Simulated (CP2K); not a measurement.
# C9H20 (2,2,3,3-tetramethylpentane) at 3 levels

Aim: a comparison of 3 runs (PDG, GFN1-xTB, IPEA1-xTB) of C9H20 (2,2,3,3-tetramethylpentane). 

The results are computed with CP2K 2026.2.

2 further runs of the same task are left out: 2 set aside as unsound or not needed.

**1. Starting point**

C9H20: 29 atoms, total charge 0, spin state singlet. SMILES: `CCC(C)(C)C(C)(C)C`. Geometry: relaxed at GFN2-xTB. This is one conformer, not always the lowest.

Some bond lengths: C1–C2 1.527 Å, C2–C3 1.546 Å, C3–C4 1.535 Å, C3–C5 1.535 Å, C3–C6 1.570 Å, C6–C7 1.536 Å, C6–C8 1.535 Å, C6–C9 1.536 Å, C1–H10 1.089 Å, C1–H11 1.086 Å, C1–H12 1.087 Å, C2–H13 1.091 Å, C2–H14 1.091 Å, C4–H15 1.086 Å, C4–H16 1.086 Å, C4–H17 1.087 Å. Some angles: C1–C2–C3 115.8°, C2–C3–C4 109.5°, C2–C3–C5 108.5°, C2–C3–C6 110.0°, C4–C3–C5 107.7°, C4–C3–C6 110.5°, C5–C3–C6 110.6°, C3–C6–C7 111.5°, C3–C6–C8 111.4°, C3–C6–C9 111.8°.

**2. A single-point energy at PDG (run 1)**

run.inp

```
&global
    project_name run
    run_type ENERGY
    print_level MEDIUM
&end global
&force_eval
    method QUICKSTEP
    &dft
        &qs
            method PDG
            eps_default 1.0E-10
            &se
                &coulomb
                    cutoff [angstrom] 50
                    rc_range [angstrom] 0
                &end coulomb
                &exchange
                    cutoff [angstrom] 50
                    rc_range [angstrom] 0
                &end exchange
            &end se
        &end qs
        # no periodic images
        &poisson
            periodic NONE
            poisson_solver ANALYTIC
        &end poisson
        # SCF settings
        &scf
            scf_guess ATOMIC
            eps_scf 1.0E-07
            max_scf 100
            added_mos 4
            &diagonalization
                algorithm STANDARD
            &end diagonalization
            &mixing
                method DIRECT_P_MIXING
                alpha 0.4
            &end mixing
        &end scf
        # extra output
        &print
            &moments
                periodic F
                reference COM
                max_moment 1
            &end moments
            &mo ON
                energies T
                occupation_numbers T
                ndigits 6
                &each
                    qs_scf 0
                &end each
                add_last NUMERIC
            &end mo
            &hirshfeld OFF
            &end hirshfeld
        &end print
    &end dft
    &subsys
        # vacuum box
        &cell
            abc 17.8 17.2 16.3
            periodic NONE
        &end cell
        &coord
            C     -2.267340    -1.774240    -0.068680
            C     -0.818090    -1.360220    -0.313590
            C     -0.480410     0.117620    -0.010210
            C     -1.095450     0.517260     1.337680
            C     -1.120660     0.996510    -1.093020
            C      1.076850     0.318630     0.014290
            C      1.452530     1.806010    -0.055940
            C      1.695730    -0.247980     1.300060
            C      1.760310    -0.375230    -1.173050
            H     -2.401870    -2.807180    -0.385320
            H     -2.528910    -1.711730     0.983940
            H     -2.963110    -1.160890    -0.635450
            H     -0.585700    -1.560870    -1.360350
            H     -0.186060    -2.006990     0.296650
            H     -0.875870    -0.219040     2.105520
            H     -0.721620     1.482300     1.668480
            H     -2.174960     0.600670     1.242270
            H     -2.172750     0.746370    -1.200890
            H     -0.644030     0.851460    -2.058800
            H     -1.059580     2.048000    -0.828760
            H      0.918070     2.393400     0.685490
            H      2.517510     1.918940     0.137310
            H      1.247650     2.218950    -1.039600
            H      1.424970     0.350540     2.164860
            H      2.780620    -0.238810     1.214280
            H      1.386650    -1.274150     1.478780
            H      2.805140    -0.072980    -1.214660
            H      1.731480    -1.456270    -1.073760
            H      1.298900    -0.100080    -2.117540
        &end coord
        &topology
            &center_coordinates
            &end center_coordinates
        &end topology
    &end subsys
&end force_eval
```

On the command line:

```console
$ OMP_NUM_THREADS=1 cp2k.psmp -i run.inp > run.out 2>&1
```

Standard output:

```text
CP2K| version string:                                       CP2K version 2026.2
[...]
 GLOBAL| Method name                                                        CP2K
[...]
 GLOBAL| Run type                                                         ENERGY
[...]
                             - Atoms:                                         29
[...]
                             - Spherical basis functions:                     56
[...]
 Number of electrons:                                                         56
[...]
     1 P_Mix/Diag. 0.40E+00    0.0     0.83709692       -33.5694833457 -3.36E+01
[...]
    16 DIIS/Diag.  0.42E-07    0.0     0.00000007       -51.3646054789 -4.83E-13
  *** SCF run converged in    16 steps ***
  Core-core repulsion energy [eV]:                           7249.70270454412821
  Core Hamiltonian energy [eV]:                             -2053.41437335485261
  Two-electron integral energy [eV]:                       -13187.98065503220641
  Electronic energy [eV]:                                   -8647.40470087095673
  Total energy [eV]:                                        -1397.70199632682784
  Atomic reference energy [eV]:                              1395.14704627849346
  Heat of formation [kcal/mol]:                               -58.91855246583159
[...]
 SE_DIPOLE| Moment [Debye]         -0.03186295      -0.00881859       0.00047153
 SE_DIPOLE| Derivative [a.u.]       0.00000000       0.00000000       0.00000000
 ENERGY| Total FORCE_EVAL ( QS ) energy [hartree]            -51.364605478896522
[...]
```

Run time: 0.96 s. Hardware: 1 thread of Intel Xeon Platinum 8488C (Sapphire Rapids), shared host; peak memory 0.18 GiB.

**3. Energy and forces at GFN1-xTB (run 2)**

calc.inp

```
&GLOBAL
 PROJECT calc
 RUN_TYPE ENERGY_FORCE
 PRINT_LEVEL MEDIUM
&END GLOBAL
&FORCE_EVAL
 METHOD Quickstep
 &DFT
  &QS
   METHOD XTB
   EPS_DEFAULT 1.0E-10
   &XTB
    GFN_TYPE 1
    CHECK_ATOMIC_CHARGES F
   &END XTB
  &END QS
  &POISSON
   PERIODIC NONE
   POISSON_SOLVER ANALYTIC
  &END POISSON
  &SCF
   SCF_GUESS CORE
   EPS_SCF 1.0E-07
   MAX_SCF 85
   ADDED_MOS 4
   &DIAGONALIZATION
    ALGORITHM STANDARD
   &END DIAGONALIZATION
   &MIXING
    METHOD BROYDEN_MIXING
    ALPHA 0.4
   &END MIXING
   &SMEAR ON
    METHOD FERMI_DIRAC
    ELECTRONIC_TEMPERATURE [K] 300
   &END SMEAR
  &END SCF
  &PRINT
   &MOMENTS
    PERIODIC F
    REFERENCE COM
    MAX_MOMENT 1
   &END MOMENTS
   &MO ON
    ENERGIES T
    OCCUPATION_NUMBERS T
    NDIGITS 6
    &EACH
     QS_SCF 0
    &END EACH
    ADD_LAST NUMERIC
   &END MO
   &HIRSHFELD OFF
   &END HIRSHFELD
  &END PRINT
 &END DFT
 &SUBSYS
  &CELL
   ABC 13.8 13.2 12.3
   PERIODIC NONE
  &END CELL
  &COORD
   C      4.711645     5.032650     6.057660
   C      6.160895     5.446670     5.812750
   C      6.498575     6.924510     6.116130
   C      5.883535     7.324150     7.464020
   C      5.858325     7.803400     5.033320
   C      8.055835     7.125520     6.140630
   C      8.431515     8.612900     6.070400
   C      8.674715     6.558910     7.426400
   C      8.739295     6.431660     4.953290
   H      4.577115     3.999710     5.741020
   H      4.450075     5.095160     7.110280
   H      4.015875     5.646000     5.490890
   H      6.393285     5.246020     4.765990
   H      6.792925     4.799900     6.422990
   H      6.103115     6.587850     8.231860
   H      6.257365     8.289190     7.794820
   H      4.804025     7.407560     7.368610
   H      4.806235     7.553260     4.925450
   H      6.334955     7.658350     4.067540
   H      5.919405     8.854890     5.297580
   H      7.897055     9.200290     6.811830
   H      9.496495     8.725830     6.263650
   H      8.226635     9.025840     5.086740
   H      8.403955     7.157430     8.291200
   H      9.759605     6.568080     7.340620
   H      8.365635     5.532740     7.605120
   H      9.784125     6.733910     4.911680
   H      8.710465     5.350620     5.052580
   H      8.277885     6.706810     4.008800
  &END COORD
 &END SUBSYS
 &PRINT
  &FORCES ON
  &END FORCES
 &END PRINT
&END FORCE_EVAL
```

On the command line:

```console
$ OMP_NUM_THREADS=1 cp2k.psmp -i calc.inp -o calc.out
```

Standard output:

```text
CP2K| version string:                                       CP2K version 2026.2
[...]
 GLOBAL| Method name                                                        CP2K
[...]
 GLOBAL| Run type                                                   ENERGY_FORCE
[...]
                             - Atoms:                                         29
[...]
                             - Spherical basis functions:                     76
[...]
 Number of electrons:                                                         56
[...]
     1 NoMix/Diag. 0.40E+00    0.0     0.02969546       -29.8565662666 -2.99E+01
[...]
    49 Broy./Diag. 0.40E+00    0.0     0.00000003       -29.8572694639 -2.49E-09
  *** SCF run converged in    49 steps ***
[...]
  Fermi energy:                                                -0.16715204484842
[...]
 TB_DIPOLE| Moment [Debye]         -0.00628023      -0.00065354       0.00895024
 TB_DIPOLE| Derivative [a.u.]       0.00000000       0.00000000       0.00000000
[...]
 ENERGY| Total FORCE_EVAL ( QS ) energy [hartree]            -29.857269464395230
 FORCES| Atomic forces [hartree/bohr]
 FORCES|   Atom     x               y               z               |f|
 FORCES|      1 -1.06826576E-03  5.47771651E-05 -4.59399406E-04   1.16414780E-03
 FORCES|      2  8.82185943E-04 -4.61385784E-04  3.14619998E-04   1.04408554E-03
 FORCES|      3  1.54218330E-03 -5.09637830E-04  4.56602294E-06   1.62421702E-03
 FORCES|      4 -7.18487922E-05  9.02890774E-04  7.77222906E-04   1.19350301E-03
 FORCES|      5 -4.56485067E-04  2.74198048E-04 -1.14300146E-03   1.26095818E-03
 FORCES|      6 -2.03163681E-03 -3.92663163E-04 -7.60775265E-05   2.07063282E-03
 FORCES|      7  2.99900160E-04  1.22261991E-03  3.92279622E-04   1.31856849E-03
 FORCES|      8  6.39808141E-04 -9.33430403E-04  5.80183023E-04   1.27171503E-03
 FORCES|      9  4.87217003E-04  3.78813187E-05 -1.06903201E-03   1.17543389E-03
 FORCES|     10  3.76031795E-04 -1.60975304E-03 -5.35220100E-04   1.73757455E-03
 FORCES|     11 -3.32677800E-04  1.93562415E-04  2.34531529E-03   2.37668777E-03
 FORCES|     12 -1.34644470E-03  1.68365796E-03 -1.08491357E-03   2.41343218E-03
 FORCES|     13  8.14327844E-04 -9.58670597E-04 -2.20261239E-03   2.53647009E-03
[...]
```

Run time: 1.1 s. Hardware: 1 thread of Intel Xeon Platinum 8488C (Sapphire Rapids), shared host; peak memory 0.19 GiB.

**4. Energy and gradient at IPEA1-xTB (run 3)**

calc.inp

```
&GLOBAL
  PROJECT_NAME calc
  RUN_TYPE ENERGY_FORCE
  PRINT_LEVEL LOW
&END GLOBAL

&FORCE_EVAL
  METHOD QUICKSTEP
  &DFT
    &QS
      METHOD XTB
      EPS_DEFAULT 1.0E-10
      &XTB
        GFN_TYPE TBLITE
        &TBLITE
          METHOD IPEA1
        &END TBLITE
        CHECK_ATOMIC_CHARGES F
      &END XTB
    &END QS
    ! no periodic images
    &POISSON
      PERIODIC NONE
      POISSON_SOLVER ANALYTIC
    &END POISSON
    ! SCF settings
    &SCF
      SCF_GUESS ATOMIC
      EPS_SCF 1.0E-06
      MAX_SCF 150
      ADDED_MOS 2
      &DIAGONALIZATION
        ALGORITHM STANDARD
      &END DIAGONALIZATION
      &MIXING
        METHOD DIRECT_P_MIXING
        ALPHA 0.4
      &END MIXING
      &SMEAR ON
        METHOD FERMI_DIRAC
        ELECTRONIC_TEMPERATURE [K] 300
      &END SMEAR
    &END SCF
    &PRINT
      &MOMENTS
        PERIODIC F
        REFERENCE COM
        MAX_MOMENT 1
      &END MOMENTS
      &MO ON
        ENERGIES T
        OCCUPATION_NUMBERS T
        NDIGITS 6
        &EACH
          QS_SCF 0
        &END EACH
        ADD_LAST NUMERIC
      &END MO
      &HIRSHFELD OFF
      &END HIRSHFELD
    &END PRINT
  &END DFT
  ! atoms, cell and kinds
  &SUBSYS
    &CELL
      ABC 15.8 15.2 14.3
      PERIODIC NONE
    &END CELL
    &COORD
      C     -2.267340    -1.774240    -0.068680
      C     -0.818090    -1.360220    -0.313590
      C     -0.480410     0.117620    -0.010210
      C     -1.095450     0.517260     1.337680
      C     -1.120660     0.996510    -1.093020
      C      1.076850     0.318630     0.014290
      C      1.452530     1.806010    -0.055940
      C      1.695730    -0.247980     1.300060
      C      1.760310    -0.375230    -1.173050
      H     -2.401870    -2.807180    -0.385320
      H     -2.528910    -1.711730     0.983940
      H     -2.963110    -1.160890    -0.635450
      H     -0.585700    -1.560870    -1.360350
      H     -0.186060    -2.006990     0.296650
      H     -0.875870    -0.219040     2.105520
      H     -0.721620     1.482300     1.668480
      H     -2.174960     0.600670     1.242270
      H     -2.172750     0.746370    -1.200890
      H     -0.644030     0.851460    -2.058800
      H     -1.059580     2.048000    -0.828760
      H      0.918070     2.393400     0.685490
      H      2.517510     1.918940     0.137310
      H      1.247650     2.218950    -1.039600
      H      1.424970     0.350540     2.164860
      H      2.780620    -0.238810     1.214280
      H      1.386650    -1.274150     1.478780
      H      2.805140    -0.072980    -1.214660
      H      1.731480    -1.456270    -1.073760
      H      1.298900    -0.100080    -2.117540
    &END COORD
    &TOPOLOGY
      &CENTER_COORDINATES
      &END CENTER_COORDINATES
    &END TOPOLOGY
  &END SUBSYS
  &PRINT
    &FORCES ON
    &END FORCES
  &END PRINT
&END FORCE_EVAL
```

On the command line:

```console
$ OMP_NUM_THREADS=1 cp2k.psmp -i calc.inp > calc.out 2>&1
```

Standard output:

```text
CP2K| version string:                                       CP2K version 2026.2
[...]
 GLOBAL| Method name                                                        CP2K
[...]
 GLOBAL| Run type                                                   ENERGY_FORCE
[...]
                             - Atoms:                                         29
[...]
                             - Spherical basis functions:                     85
[...]
 Number of electrons:                                                         56
[...]
  *** SCF run converged in    11 steps ***
[...]
  Fermi energy:                                                -0.24055926537563
[...]
 TB_DIPOLE| Moment [Debye]          0.06520532      -0.03576126      -0.00429116
 TB_DIPOLE| Derivative [a.u.]       0.00000000       0.00000000       0.00000000
[...]
 ENERGY| Total FORCE_EVAL ( QS ) energy [hartree]            -33.127878791910867
 FORCES| Atomic forces [hartree/bohr]
 FORCES|   Atom     x               y               z               |f|
 FORCES|      1  2.22027943E-03  3.16787301E-03 -8.25303825E-04   3.95552608E-03
 FORCES|      2  3.08431431E-05 -2.51473631E-04  1.05236678E-03   1.08243528E-03
 FORCES|      3  2.61079887E-03 -1.80635063E-03 -3.26294514E-04   3.19149517E-03
 FORCES|      4  1.16353068E-03  1.89824023E-04 -1.31012035E-03   1.76245628E-03
 FORCES|      5  6.27743763E-04 -1.52548697E-03  1.16063315E-04   1.65367573E-03
 FORCES|      6 -2.56540715E-03 -3.26294951E-04 -7.07248183E-05   2.58704160E-03
 FORCES|      7 -1.33375001E-03 -1.01374190E-03  7.89789654E-04   1.85211485E-03
 FORCES|      8 -1.05201549E-03 -4.72822037E-04 -1.51932920E-03   1.90752680E-03
 FORCES|      9 -1.30581591E-03  1.41560195E-03  4.97915758E-04   1.98922200E-03
 FORCES|     10  2.06224746E-04 -2.84233333E-03 -8.73694103E-04   2.98072622E-03
 FORCES|     11 -3.76097028E-04  7.21049256E-04  3.06271588E-03   3.16884673E-03
 FORCES|     12 -1.31594604E-03  2.53728411E-03 -1.05453044E-03   3.04656513E-03
 FORCES|     13  1.81922490E-03 -9.78415894E-04 -1.05945584E-03   2.32149167E-03
[...]
```

It took 0.96 s on 1 thread of Intel Xeon Platinum 8488C (Sapphire Rapids), shared host; peak memory 0.19 GiB.

**5. The series**

```tsv
run	level	task	iteration cap	energy (Eh)	dipole moment (D)	HOMO energy (eV)	LUMO energy (eV)	wall time
1	PDG	energy	100	-51.364605	0.03	-11.11	3.12	0.96 s
2	GFN1-xTB	gradient	85	-29.857269	0.01	-12.22	-3.67	1.1 s
3	IPEA1-xTB	gradient	150	-33.127879	0.07	-12.47	-5.67	0.96 s
```

**6. What came out**

```
                                        quantity         value
                             run 3: total energy  -33.12788 Eh
run 3: dipole moment (from atomic charges alone)        0.07 D
                              run 3: HOMO energy     -12.47 eV
                              run 3: LUMO energy      -5.67 eV
                            run 3: HOMO–LUMO gap       6.81 eV
                 run 3: largest force on an atom    0.203 eV/Å
```

**Reading.** The dipole moment (its size) runs from 0.01 D (GFN1-xTB) to 0.07 D (IPEA1-xTB). Some of these are taken from atomic charges alone. Force-field and semi-empirical energies have zeros of their own, so their totals don't compare. All runs together took 3 s, the longest 1.1 s.
